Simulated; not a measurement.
# LiAuS2: the cost of one run

Program: an electronic-structure code. Level of theory: DFT LDA+U (U_eff = 1 eV on Au d, around-mean-field double counting), plane waves, PAW, no spin–orbit coupling unless a run says so. These are calculated values, not measurements.

### 1 The structure to begin with

It takes space group R-3m (No. 166, trigonal). The conventional cell has a = 3.817 Å, b = 3.817 Å, c = 20.784 Å, α = 90.00°, β = 90.00°, γ = 120.00°. Around Li (site symmetry -3m) lie 6 S at 3.03 Å. Au (site symmetry -3m) is surrounded by 6 S at 2.60 Å. S (site symmetry 3m) has 3 Au at 2.60 Å and 3 Li at 3.03 Å as nearest neighbours.

As a file:

```cif
data_structure
_symmetry_space_group_name_H-M 'P 1'
_symmetry_Int_Tables_number 1
_cell_length_a 7.2701
_cell_length_b 14.0304
_cell_length_c 14.5402
_cell_angle_alpha 15.218
_cell_angle_beta 30.436
_cell_angle_gamma 26.680
_cell_volume 174.81
loop_
_atom_site_label
_atom_site_type_symbol
_atom_site_fract_x
_atom_site_fract_y
_atom_site_fract_z
_atom_site_occupancy
Li1 Li 0.50000 0.50000 0.00000 1
Au1 Au 0.00000 0.00000 0.00000 1
S1 S 0.26670 0.26670 0.00000 1
S2 S 0.73330 0.73330 0.00000 1
Li2 Li 0.50000 0.50000 0.50000 1
Au2 Au 0.00000 0.00000 0.50000 1
S3 S 0.26670 0.26670 0.50000 1
S4 S 0.73330 0.73330 0.50000 1
```

Magnetic order typed: antiferromagnetic, doubled cell 0 1/2 1/2.

An earlier series on this cell reached its lowest free state from «natural orbitals of the symmetric run, filled by rank», perhaps among other starts (it ended without moments).

### 2 Random orbitals: single harmonics, second filling

input.yaml reads:

```yaml
crystal:
  lattice:
    - [1.90837258, 1.10179942, 6.9281207]
    - [-1.90837258, -1.10179943, 13.8562414]
    - [0.0, -4.4071977, 13.8562414]
  atoms:
    - { symbol: Li, position: [0.5, 0.5, 0.0] }
    - { symbol: Au, position: [0.0, 0.0, 0.0], spin: 0.3 }
    - { symbol: S, position: [0.2667, 0.2667, 0.0] }
    - { symbol: S, position: [0.7333, 0.7333, 0.0] }
    - { symbol: Li, position: [0.5, 0.5, 0.5] }
    - { symbol: Au, position: [0.0, 0.0, 0.5], spin: -0.3 }
    - { symbol: S, position: [0.2667, 0.2667, 0.5] }
    - { symbol: S, position: [0.7333, 0.7333, 0.5] }
basis:
  ecutwfc: 420
  ecutrho_ratio: 4
kpoints:
  mp_grid: { grid: [6, 6, 6] }
hamiltonian:
  xc: lda
  hubbard:
    sites:
      - { site: 1, l: d, u_eff: 1.0, starting_ns: [{ spin: up, occupation_matrix: s1up }, { spin: down, occupation_matrix: s1down }] }
      - { site: 5, l: d, u_eff: 1.0, starting_ns: [{ spin: up, occupation_matrix: s5up }, { spin: down, occupation_matrix: s5down }] }
    double_counting: amf
    occupation_matrices:
      s1up:
        matrix:
          - [0.97, 0.0, 0.0, 0.0, 0.0]
          - [0.0, 0.97, 0.0, 0.0, 0.0]
          - [0.0, 0.0, 0.97, 0.0, 0.0]
          - [0.0, 0.0, 0.0, 0.97, 0.0]
          - [0.0, 0.0, 0.0, 0.0, 0.02]
      s1down:
        matrix:
          - [0.97, 0.0, 0.0, 0.0, 0.0]
          - [0.0, 0.97, 0.0, 0.0, 0.0]
          - [0.0, 0.0, 0.97, 0.0, 0.0]
          - [0.0, 0.0, 0.0, 0.97, 0.0]
          - [0.0, 0.0, 0.0, 0.0, 0.02]
      s5up:
        matrix:
          - [0.97, 0.0, 0.0, 0.0, 0.0]
          - [0.0, 0.97, 0.0, 0.0, 0.0]
          - [0.0, 0.0, 0.97, 0.0, 0.0]
          - [0.0, 0.0, 0.0, 0.97, 0.0]
          - [0.0, 0.0, 0.0, 0.0, 0.02]
      s5down:
        matrix:
          - [0.97, 0.0, 0.0, 0.0, 0.0]
          - [0.0, 0.97, 0.0, 0.0, 0.0]
          - [0.0, 0.0, 0.97, 0.0, 0.0]
          - [0.0, 0.0, 0.0, 0.02, 0.0]
          - [0.0, 0.0, 0.0, 0.0, 0.97]
    ns_hold: until_converged
scf:
  occupations: { method: gaussian, width: 0.05 }
  lower_state_search: "off"
  max_iter: 150
output:
  forces: true
  stress: true
  eigenvalues: true
  populations: true
  hubbard: { sites: [{ site: 1, l: d }, { site: 5, l: d }] }
magnetization:
  spin_polarized: true
```

The typed matrices put 0.97 on the chosen orbitals and 0.02 on the others, and are held until the SCF converges, then released.

Run with:

```bash
dft run input.yaml --threads 4 --pin off --max-ram 6144MiB --backend cpu --events-out ev --progress --plain --runs-dir out
```

What time and memory should one allow on 4 threads of Intel Xeon 6975P-C (Granite Rapids), shared host?

About 45 s, with a peak of 1.9 GiB.
